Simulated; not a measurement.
# TaTeSe: further runs on a relaxed guess, part 3 of 3

Aim: for this structure of TaTeSe, see whether it has a gap, which orbitals make up the states near it and how charge is shared, tighten the relaxation and compute its phonons.

DFT PBE, scalar-relativistic, plane waves, PAW.

## (4) Variant: mp_grid.grid [18, 18, 1]

File input.yaml:

```yaml
crystal:
  lattice:
    - [3.5854163159, -2.999e-07, 0.0]
    - [-1.7927078982, 3.1050617627, 0.0]
    - [0.0, 0.0, 30.76819024]
  atoms:
    - { symbol: Ta, position: [0.6666666667, 0.3333333333, 0.2916876567] }
    - { symbol: Te, position: [0.3333333333, 0.6666666667, 0.3539041428] }
    - { symbol: Se, position: [0.3333333333, 0.6666666667, 0.2400452324] }
  periodic: [true, true, false]
basis:
  ecutwfc: 420
kpoints:
  mp_grid: { grid: [18, 18, 1] }
hamiltonian:
  xc: pbe
scf:
  occupations: { method: fermi_dirac, width: 0.15 }
output:
  forces: true
  eigenvalues: true
  stress: true
```

On the command line:

```bash
$ dft run input.yaml --threads 1 --pin off --max-ram 2048MiB --backend cpu --events-out ev --progress --plain --runs-dir out
```

What it wrote, cut to the lines that bear on the results:

```text
Warning: RAYON_NUM_THREADS=1 ignored (pool sized by the plan → 1); use --threads N
band count auto-derived: 29 (N_el = 45.0; filled up to band 23; 27 by the electrons, moments and atoms)
[...]
Pseudopotentials: kind: paw
Pseudopotential: Ta, paw, valence charge 13, recommended cutoff 420 eV (normal), Ta.paw
Pseudopotential: Te, paw, valence charge 16, recommended cutoff 420 eV (normal), Te.paw
[...]
--- Forces (eV/Å), atoms counted from 1 ---
  atom   1  Ta     0.00000000     0.00000000     0.00014917
  atom   2  Te     0.00000000     0.00000000    -0.00030734
  atom   3  Se    -0.00000000     0.00000000     0.00013573
[...]
--- 2D stress c σ (N/m, compression-positive) ---
        0.000388      -0.000000       0.000000
       -0.000000       0.000388       0.000000
        0.000000       0.000000       0.000000
  P = ½ c Tr σ = 0.0004 N/m
--- Band table (eV; the first three rows and the last of 37) ---
[...]
  ° read free of the cell's end (the report's vacuum.weakly_bound_levels)
```

Run time: 40 s. Hardware: 1 thread of Intel Xeon Platinum 8259CL at 2.50GHz (Skylake/Cascade Lake), shared host; peak memory 0.71 GiB.

| run | ending | energy change | gap (eV) | force (eV/Å) | cycles | time |
| --- | --- | --- | --- | --- | --- | --- |
| step 3 | converged | 0 | 0.00 | 0.00 | 41 | 2.5 min |
| variant | converged | 0.0 meV/atom | 0.00 | 0.00 | 7 | 40 s |

Changing the k-point mesh hardly moves the energy: 0.0 meV/atom.

## (5) Zone-centre modes

File input.yaml:

```yaml
crystal:
  lattice:
    - [3.5854163159, -2.999e-07, 0.0]
    - [-1.7927078982, 3.1050617627, 0.0]
    - [0.0, 0.0, 30.76819024]
  atoms:
    - { symbol: Ta, position: [0.6666666667, 0.3333333333, 0.2916876567] }
    - { symbol: Te, position: [0.3333333333, 0.6666666667, 0.3539041428] }
    - { symbol: Se, position: [0.3333333333, 0.6666666667, 0.2400452324] }
  periodic: [true, true, false]
basis:
  ecutwfc: 420
kpoints:
  mp_grid: { grid: [12, 12, 1] }
hamiltonian:
  xc: pbe
scf:
  occupations: { method: fermi_dirac, width: 0.15 }
output:
  eigenvalues: true
phonons:
  method: dfpt
  eigenvectors: true
```

On the command line:

```bash
$ dft run input.yaml --threads 1 --pin off --max-ram 2048MiB --backend cpu --events-out ev --progress --plain --runs-dir out
```

What it wrote:

```text
Warning: RAYON_NUM_THREADS=1 ignored (pool sized by the plan → 1); use --threads N
band count auto-derived: 29 (N_el = 45.0; filled up to band 23; 27 by the electrons, moments and atoms)
Engine: dft, x86_64-unknown-linux-gnu
Pseudopotentials: kind: paw
Pseudopotential: Ta, paw, valence charge 13, recommended cutoff 420 eV (normal), Ta.paw
Pseudopotential: Te, paw, valence charge 16, recommended cutoff 420 eV (normal), Te.paw
Pseudopotential: Se, paw, valence charge 16, recommended cutoff 420 eV (normal), Se.paw
Functional definition: PBE
  parameter kappa = 0.804
  parameter beta = 0.06672455060314922
  exchange = pbe_x(kappa = kappa, mu = beta*pi^2/3)
  correlation = pbe_c(beta = beta)
Crystal: 3 atoms, lattice volume = 342.540 Å³
Basis set: ecut = 420 eV, 6565 PW (Γ), exchange–correlation on 48×48×432 points (8 copies of the dense FFT grid, shifted against one another)
Bands: 29, of which v1, the nominal top of the filled ones, is band 23 counted from 1 (22 counted from 0)
Symmetry: 6 space group operations
k-points: 43 of 144 (irreducible under 2 space group operations, time reversal used)
Non-local potential: Ta, projectors of the file, l = 0: 3, l = 1: 2, l = 2: 2, l = 3: 1
Non-local potential: Te, projectors of the file, l = 0: 2, l = 1: 2, l = 2: 2, l = 3: 2
Non-local potential: Se, projectors of the file, l = 0: 2, l = 1: 2, l = 2: 3, l = 3: 1
PAW form: soft (Blöchl's): semilocal exchange-correlation on the pseudo side does not see the compensation charge
PAW one-centre angular grid: Ta, 590 points (default); XC on 64 Gauss nodes
PAW one-centre angular grid: Te, 590 points (default); XC on 64 Gauss nodes
PAW one-centre angular grid: Se, 590 points (default); XC on 64 Gauss nodes
Initial density: superposition of atomic densities (neutral atoms: chi_scale 0, normalization atom), corrected by the library's trained network
Initial wavefunctions: pseudopotential atomic-orbital guess
Functional: x = pbe(κ = 0.804, μ = 0.2195149727645171), c = pbe(β = 0.06672455060314922)
SCF iter   1: F=—  HF=-22383.054491 eV  |F-HF|=—  |Δ(HF+E_count)|=         —  Δρ=2.22e-3  dr2=8.40e-2  ethr=1.77e-3  ⟨swp⟩=13.3  Hψ=8436  notcnv=0
preconditioner: auto → LDOS  [metal: Δε(μ)=0.065 eV  Ē_g=8.452 eV  σ=0.150 eV  W_gap=0.11  n_scr=18 (ndim 8)  ℏωp=8.3 eV  f_vac=0.761  D(μ)=2.26/eV (n_scr^D=10)  β→1.0]
SCF iter   2: F=—  HF=-22383.059899 eV  |F-HF|=—  |Δ(HF+E_count)|=   5.41e-3  Δρ=1.53e-3  dr2=5.49e-2  ethr=1.87e-4  ⟨swp⟩=3.4  Hψ=3036  notcnv=0
SCF iter   3: F=—  HF=-22383.052931 eV  |F-HF|=—  |Δ(HF+E_count)|=   6.97e-3  Δρ=4.65e-4  dr2=2.64e-3  ethr=1.22e-4  ⟨swp⟩=2.9  Hψ=2160  notcnv=0
SCF iter   4: F=—  HF=-22383.052856 eV  |F-HF|=—  |Δ(HF+E_count)|=   7.52e-5  Δρ=1.42e-4  dr2=1.22e-4  ethr=5.86e-6  ⟨swp⟩=3.2  Hψ=2320  notcnv=0
SCF iter   5: F=—  HF=-22383.052873 eV  |F-HF|=—  |Δ(HF+E_count)|=   1.68e-5  Δρ=4.53e-5  dr2=1.06e-5  ethr=2.71e-7  ⟨swp⟩=3.3  Hψ=2222  notcnv=0
SCF iter   6: F=—  HF=-22383.052881 eV  |F-HF|=—  |Δ(HF+E_count)|=   8.15e-6  Δρ=1.35e-5  dr2=8.01e-7  ethr=2.34e-8  ⟨swp⟩=3.0  Hψ=2134  notcnv=0
SCF iter   7: F=—  HF=-22383.052958 eV  |F-HF|=—  |Δ(HF+E_count)|=   7.68e-5  Δρ=3.94e-6  dr2=8.77e-8  ethr=1.78e-9  ⟨swp⟩=3.7  Hψ=2770  notcnv=0
SCF iter   8: F=—  HF=-22383.052958 eV  |F-HF|=—  |Δ(HF+E_count)|=   1.28e-7  Δρ=1.18e-6  dr2=6.96e-9  ethr=1.95e-10  ⟨swp⟩=3.7  Hψ=2622  notcnv=0
SCF iter   9: F=—  HF=-22383.052958 eV  |F-HF|=—  |Δ(HF+E_count)|=   3.29e-8  Δρ=3.40e-7  dr2=2.85e-10  ethr=1.55e-11  ⟨swp⟩=3.7  Hψ=2682  notcnv=0
SCF iter  10: F=—  HF=-22383.052958 eV  |F-HF|=—  |Δ(HF+E_count)|=   8.13e-9  Δρ=9.74e-8  dr2=4.12e-11  ethr=1.00e-12  ⟨swp⟩=3.6  Hψ=2720  notcnv=0
SCF iter  11: F=-22383.052958 eV  HF=-22383.052958 eV  |F-HF|=5.53e-10  |Δ(HF+E_count)|=  4.58e-10  Δρ=2.68e-8  dr2=2.60e-12  ethr=1.00e-12  ⟨swp⟩=16.9  Hψ=9524  notcnv=0
SCF 1 converged in 11 iterations: F = -22383.052958 eV  dr2 = 2.60e-12
DFPT response loops at Γ: preconditioner auto → none (partly filled bands, converged f_vac=0.759); β = 0.50; Broyden in place of MSR1
the run's response loops start from zero, take more passes and end by a threshold: the memory limit or budget leaves too little room for the subspace of the ground state's own states beside the solves, or none could be made (phonons.method)
```

It took 6.8 min on 1 thread of Intel Xeon Platinum 8259CL at 2.50GHz (Skylake/Cascade Lake), shared host.

Time ran out before the run ended; nothing from it is used below.

## (6) Results

The summary covers parts 1 to 3.

```
                 quantity                           value
                      gap                    none (metal)
states at the Fermi level            3.79 per eV per cell
            Bader charges  Ta +1.37, Te -0.56, Se -0.80 e
```

What this shows: There is no gap at this level. Of the projected weight within 0.25 eV of the Fermi level, the largest part is Ta 5d (73 %). Bader charges reach 1.4 e, so charge transfer in this metal is strong. These runs have no spin-orbit coupling; with Ta, Te it would split and shift bands. Spin polarisation is off in the runs that give these values; a magnetic solution could lie lower.
